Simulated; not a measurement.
# HfB2: what a guessed cell relaxes into, part 2 of 2

The task: take a trial cell of HfB2 to zero force and stress.

DFT PBE, scalar-relativistic, plane waves, PAW.

## (4) Final relaxation

The end of the coarse run is made exact in the group found at a tolerance of 0.06 Å and reduced to its primitive cell.

Contents of input.yaml:

```yaml
crystal:
  lattice:
    - [0.0, 2.7160810092, 2.7160810092]
    - [2.7160810092, 0.0, 2.7160810092]
    - [2.7160810092, 2.7160810092, 0.0]
  atoms:
    - { symbol: Hf, position: [0.0, 0.0, 0.0] }
    - { symbol: B, position: [0.25, 0.25, 0.25] }
    - { symbol: B, position: [0.75, 0.75, 0.75] }
basis:
  ecutwfc: 420
kpoints:
  mp_grid: { grid: [14, 14, 14] }
hamiltonian:
  xc: pbe
scf:
  occupations: { method: gaussian, width: 0.1 }
output:
  forces: true
  stress: true
  eigenvalues: true
relax:
  adjacent_minimum: "off"
  f_tol: 0.01
  max_steps: 80
  cell: { stress_tol: 0.05 }
```

Command:

```bash
$ dft run input.yaml --threads 1 --pin off --max-ram 2048MiB --backend cpu --events-out ev --progress --plain --runs-dir out
```

The log of the run, shortened:

```text
Warning: RAYON_NUM_THREADS=1 ignored (pool sized by the plan → 1); use --threads N
[...]
Pseudopotentials: kind: paw
Pseudopotential: Hf, paw, valence charge 26, recommended cutoff 420 eV (normal), Hf.paw
Pseudopotential: B, paw, valence charge 3, recommended cutoff 420 eV (normal), B.paw
Functional definition: PBE
[...]
Crystal: 3 atoms, lattice volume = 40.074 Å³
Basis set: ecut = 420 eV, 749 PW (Γ), exchange–correlation on 54×54×54 points (8 copies of the dense FFT grid, shifted against one another)
Bands: 20, of which v1, the nominal top of the filled ones, is band 16 counted from 1 (15 counted from 0)
Symmetry: 48 space group operations
Space group: Fm-3m (ITA 225), of the structure as read, at distance tolerance 3.4e-5 Å
k-points: 104 of 2744
[...]
SCF iter   1: F=—  HF=-16030.973844 eV  |F-HF|=—  |Δ(HF+E_count)|=         —  Δρ=3.00e-3  dr2=3.03e-3  ethr=1.77e-3  ⟨swp⟩=3.9  Hψ=7952  notcnv=0
[...]
--- Stress (GPa, compression-positive) ---
        0.013001      -0.000000      -0.000000
       -0.000000       0.013001       0.000000
       -0.000000       0.000000       0.013001
  P = ⅓ Tr σ = 0.0130 GPa (0.130 kbar)
--- Band table (eV; the first three rows and the last of 104) ---
  k-point 0: bands = ["-47.5245", "-16.2393", "-16.2393", "-16.2393", "2.4414", "2.4745", "2.4745", "2.4745", "2.5058", "2.5058", "2.5058", "3.3506", "10.3555", "10.3555", "10.3555", "13.0670", "16.0926", "16.0926", "17.8933", "17.8933"]
[...]
--- Relaxed structure (1 steps of the walk, 1 accepted, 1 SCFs on fresh bases) ---
  F+E_penalty+E_count = -16030.97288877 eV   max|allowed force component| = 1.542e-17 eV/Å   (the final SCF, on the basis selected at the relaxed cell)
  cell:  # Å, volume = 40.0736 Å³
    - [0.0, 2.7160810092, 2.7160810092]
    - [2.7160810092, 0.0, 2.7160810092]
    - [2.7160810092, 2.7160810092, 0.0]
  atoms:
    - { symbol: Hf, position: [0.0, 0.0, 0.0] }
    - { symbol: B, position: [0.25, 0.25, 0.25] }
    - { symbol: B, position: [0.7500000000000001, 0.7500000000000001, 0.7500000000000001] }
```

It took 12 s on 1 thread of Arm Neoverse V1, shared host; peak memory 0.37 GiB.

Step by step:

```
step  E - E(step 1) (eV/cell)  largest force component (eV/Å)  pressure (GPa)  volume (Å³)
   1                   0.0000                          0.0000            0.01        40.07
   2                   0.0000                          0.0000            0.01        40.07
```

Step 1 is the start. Step 2 repeats the geometry before it on a plane-wave basis chosen anew for that cell, so its energy need not be comparable with the rows above.

Lengths and angles in the start's conventional setting:

|  | before | after | change |
| --- | --- | --- | --- |
| a (Å) | 5.432 | 5.432 | 0.0 % |
| b (Å) | 5.432 | 5.432 | 0.0 % |
| c (Å) | 5.432 | 5.432 | 0.0 % |
| volume (Å³/atom) | 13.36 | 13.36 | 0.0 % |
| shortest distance (Å) | 2.352 | 2.352 | 0.0 % |
| space group (0.01 Å) | Fm-3m | Fm-3m | same |

Forces and stress were held to the start's 48 operations: a distortion of lower symmetry was not tested.

## (5) What came out

The summary covers parts 1 to 2. Changes of volume or cell count from the first structure of part 1.

| quantity | value |
| --- | --- |
| symmetry at the end (tolerance 0.05 Å) | space group Fm-3m (No. 225) |
| conventional cell | a = 5.432 Å, b = 5.432 Å, c = 5.432 Å, α = 90.00°, β = 90.00°, γ = 90.00° |
| volume | 13.36 Å³/atom |
| energy over the elements | +0.74 eV/atom |
| gap on the mesh | none (metal) |

**Reading.** The space group Fm-3m (No. 225) is kept, and the volume per atom grows by 27.7 % from the first guess. With a positive formation energy it can't be a ground state. No finished test with a distortion of lower symmetry is shown, so the end may be a saddle point. Spin-orbit coupling is left out for Hf.
